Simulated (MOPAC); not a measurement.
# CH5AlFN (SMILES C[NH][AlH][F]): MNDO

Aim: the vertical ionisation energy of CH5AlFN at MNDO, from 2 runs. 

The calculation is run with MOPAC 23.2.5.

5 further runs of the same task are left out: 5 set aside as unsound or not needed.

## 1. Starting point

CH5AlFN has 9 atoms, charge 0, and is taken as a singlet. SMILES: `C[NH][AlH][F]`. The shape was relaxed beforehand at MNDO. This is one conformer, not always the lowest.

Bond lengths: C1–N2 1.439 Å, N2–Al3 1.720 Å, Al3–F4 1.597 Å, C1–H5 1.118 Å, C1–H6 1.114 Å, C1–H7 1.118 Å, N2–H8 0.996 Å, Al3–H9 1.401 Å. Some angles: C1–N2–Al3 128.7°, N2–Al3–F4 114.2°, C1–N2–H8 111.7°, Al3–N2–H8 119.6°, N2–C1–H5 111.7°, N2–C1–H6 111.1°, N2–C1–H7 111.7°, N2–Al3–H9 123.5°, F4–Al3–H9 122.4°, H5–C1–H6 107.6°.

## 2. The harmonic vibrations at MNDO

mol.mop

```
MNDO FORCE THERMO(298,398,100) THREADS=1 AUX(PRECISION=6)
CH5AlFN charge 0
C[NH][AlH][F]
C     -0.487717 +1     0.805803 +1    -0.820457 +1
N      0.009532 +1    -0.441425 +1    -0.303109 +1
Al     0.647663 +1    -0.780510 +1     1.257835 +1
F      1.101298 +1    -2.297885 +1     1.462766 +1
H     -1.561179 +1     0.728707 +1    -1.124579 +1
H     -0.411122 +1     1.615311 +1    -0.058632 +1
H      0.084003 +1     1.136315 +1    -1.722980 +1
H     -0.048155 +1    -1.169568 +1    -0.980540 +1
H      0.765227 +1     0.180304 +1     2.270234 +1
```

The run is started by

```
$ mopac mol.mop
```

mol.out:

```text
MOPAC v23.2.5
MNDO CALCULATION RESULTS
[...]
           Empirical Formula: C H5 N Al F  =     9 atoms
      MOLECULAR POINT GROUP   :   Cs
[...]
 DIPOLE           X         Y         Z       TOTAL
 POINT-CHG.    -1.771     0.842    -0.003     1.961
 HYBRID         0.203    -1.039     0.001     1.059
 SUM           -1.567    -0.197    -0.001     1.580
          GRADIENT NORM =   0.03538
[...]
          ZERO POINT ENERGY      42.436 KCAL/MOL
[...]
 FREQUENCY           128.07         C 1 -- N 2         +26.6% (421.1%)      0.0%
[...]
 FREQUENCY           179.32         C 1 -- H 5         +33.2% (328.6%)      0.2%
[...]
 FREQUENCY          3190.90         C 1 -- H 7         +48.7% ( 72.1%)     97.3%
[...]
 FREQUENCY          3221.10         C 1 -- H 6         +42.3% ( 66.9%)     98.3%
[...]
 FREQUENCY          3294.54         C 1 -- H 6         +58.3% ( 74.3%)     98.7%
[...]
 FREQUENCY          3633.74         N 2 -- H 8         +98.8% (100.0%)    100.0%
[...]
   TEMP. (K)   PARTITION FUNCTION   H.O.F.    ENTHALPY  HEAT CAPACITY ENTROPY
                                   KCAL/MOL   CAL/MOLE    CAL/K/MOL  CAL/K/MOL
 298.00  VIB.     0.8895D+01                  1775.6892    12.0860    10.3016
         ROT.     0.6303D+05                   888.2803     2.9808    24.9421
         INT.     0.5606D+06                  2663.9695    15.0668    35.2437
         TRA.     0.6537D+27                  1480.4672     4.9680    38.9381
         TOT.                     -116.571    4144.4367    20.0348    74.1818
 298.00  VIB.     0.8895D+01                  1775.6892    12.0860    10.3016
         ROT.     0.6303D+05                   888.2803     2.9808    24.9421
[...]
           FORCE CONSTANT IN CARTESIAN COORDINATES (Millidynes/A)
    ATOM   CHEMICAL       X               Y               Z
   NUMBER   SYMBOL  FORCE CONSTANT  FORCE CONSTANT  FORCE CONSTANT
      1       C       10.384940        9.299893        8.505972
      2       N       11.242033       10.046656        1.118024
      3      Al        7.775981        5.821270        0.848735
      4       F        5.767952        0.704715        0.106629
      5       H        1.630606        1.812396        3.983851
      6       H        1.608780        5.247384        0.686850
      7       H        1.628476        1.816245        3.982133
      8       H        2.073899        6.460605        0.160678
      9       H        0.551253        2.382522        0.143449
[...]
 * JOB ENDED NORMALLY *
[...]
```

Wall time 0.12 s (1 thread of Arm Neoverse N1, shared host).

## 3. The doublet cation: a single-point energy at MNDO

run.mop

```
MNDO DOUBLET CHARGE=1 DISP 1SCF AUX(PRECISION=9) THREADS=1


C     -0.487717 +1     0.805803 +1    -0.820457 +1
N      0.009532 +1    -0.441425 +1    -0.303109 +1
Al     0.647663 +1    -0.780510 +1     1.257835 +1
F      1.101298 +1    -2.297885 +1     1.462766 +1
H     -1.561179 +1     0.728707 +1    -1.124579 +1
H     -0.411122 +1     1.615311 +1    -0.058632 +1
H      0.084003 +1     1.136315 +1    -1.722980 +1
H     -0.048155 +1    -1.169568 +1    -0.980540 +1
H      0.765227 +1     0.180304 +1     2.270234 +1
```

The run is started by

```
$ mopac run.mop
```

run.out:

```text
MOPAC v23.2.5
MNDO CALCULATION RESULTS
[...]
           Empirical Formula: C H5 N Al F  =     9 atoms
      MOLECULAR POINT GROUP   :   Cs
[...]
     SCF FIELD WAS ACHIEVED
[...]
                              SUM =         93.56162 KCAL/MOL = FINAL HEAT OF FORMATION
          TOTAL ENERGY            =       -927.58240 EV
          ELECTRONIC ENERGY       =      -2257.91739 EV
          CORE-CORE REPULSION     =       1330.33499 EV
          COSMO AREA              =        112.61 SQUARE ANGSTROMS
          COSMO VOLUME            =         99.10 CUBIC ANGSTROMS
          IONIZATION POTENTIAL    =         17.359296 EV
          ALPHA SOMO LUMO (EV)    =        -17.396 -5.253
          BETA  SOMO LUMO (EV)    =        -17.359 -8.383
          NO. OF ALPHA ELECTRONS  =         12
          NO. OF BETA  ELECTRONS  =         11
          MOLECULAR WEIGHT        =         77.0371         POINT GROUP:  Cs
[...]
                             CARTESIAN COORDINATES
   1    C       -0.487717000     0.805803000    -0.820457000
   2    N        0.009532000    -0.441425000    -0.303109000
   3   Al        0.647663000    -0.780510000     1.257835000
   4    F        1.101298000    -2.297885000     1.462766000
   5    H       -1.561179000     0.728707000    -1.124579000
   6    H       -0.411122000     1.615311000    -0.058632000
   7    H        0.084003000     1.136315000    -1.722980000
   8    H       -0.048155000    -1.169568000    -0.980540000
   9    H        0.765227000     0.180304000     2.270234000
           Empirical Formula: C H5 N Al F  =     9 atoms
      MOLECULAR POINT GROUP   :   Cs
[...]
              NET ATOMIC CHARGES AND DIPOLE CONTRIBUTIONS
  ATOM NO.   TYPE          CHARGE      No. of ELECS.   s-Pop       p-Pop
    1          C           0.049294        3.9507     1.23658     2.71413
    2          N          -0.120417        5.1204     1.57717     3.54324
    3         Al           1.143906        1.8561     0.79045     1.06564
    4          F          -0.399736        7.3997     1.83783     5.56191
    5          H           0.110185        0.8898     0.88982
    6          H           0.074741        0.9253     0.92526
    7          H           0.109483        0.8905     0.89052
    8          H           0.200478        0.7995     0.79952
    9          H          -0.167933        1.1679     1.16793
 DIPOLE           X         Y         Z       TOTAL
 POINT-CHG.    -2.234     4.522    -3.082     5.910
 HYBRID        -0.190    -0.894    -1.170     1.485
 SUM           -2.424     3.627    -4.253     6.092
[...]
                    (S**2)  =    0.758458
[...]
 * JOB ENDED NORMALLY *
[...]
```

Wall time 0.04 s (1 thread of Arm Neoverse N1, shared host).

## 4. Results

Level: MNDO.

| quantity | value |
| --- | --- |
| run 2, MNDO: heat of formation | -116.6 kcal/mol |
| run 2, MNDO: lowest harmonic wavenumber | 128 cm⁻¹ |
| run 2, MNDO: highest harmonic wavenumber | 3634 cm⁻¹ |
| run 2, MNDO: zero-point energy | 177.6 kJ/mol |
| doublet cation: total energy | -34.08802 Eh |
| doublet cation: HOMO energy (over α and β) | -17.36 eV |
| doublet cation: LUMO energy (over α and β) | -8.38 eV |
| doublet cation: heat of formation | 93.6 kcal/mol |
| doublet cation: ⟨S²⟩ | 0.758 |
| vertical ionisation energy (to the doublet cation) | 9.112 eV |

**Reading.** The vertical ionisation energy comes to 9.11 eV (210 kcal/mol). All 21 modes (run 2, MNDO) are real, so the shape is a minimum at this level.
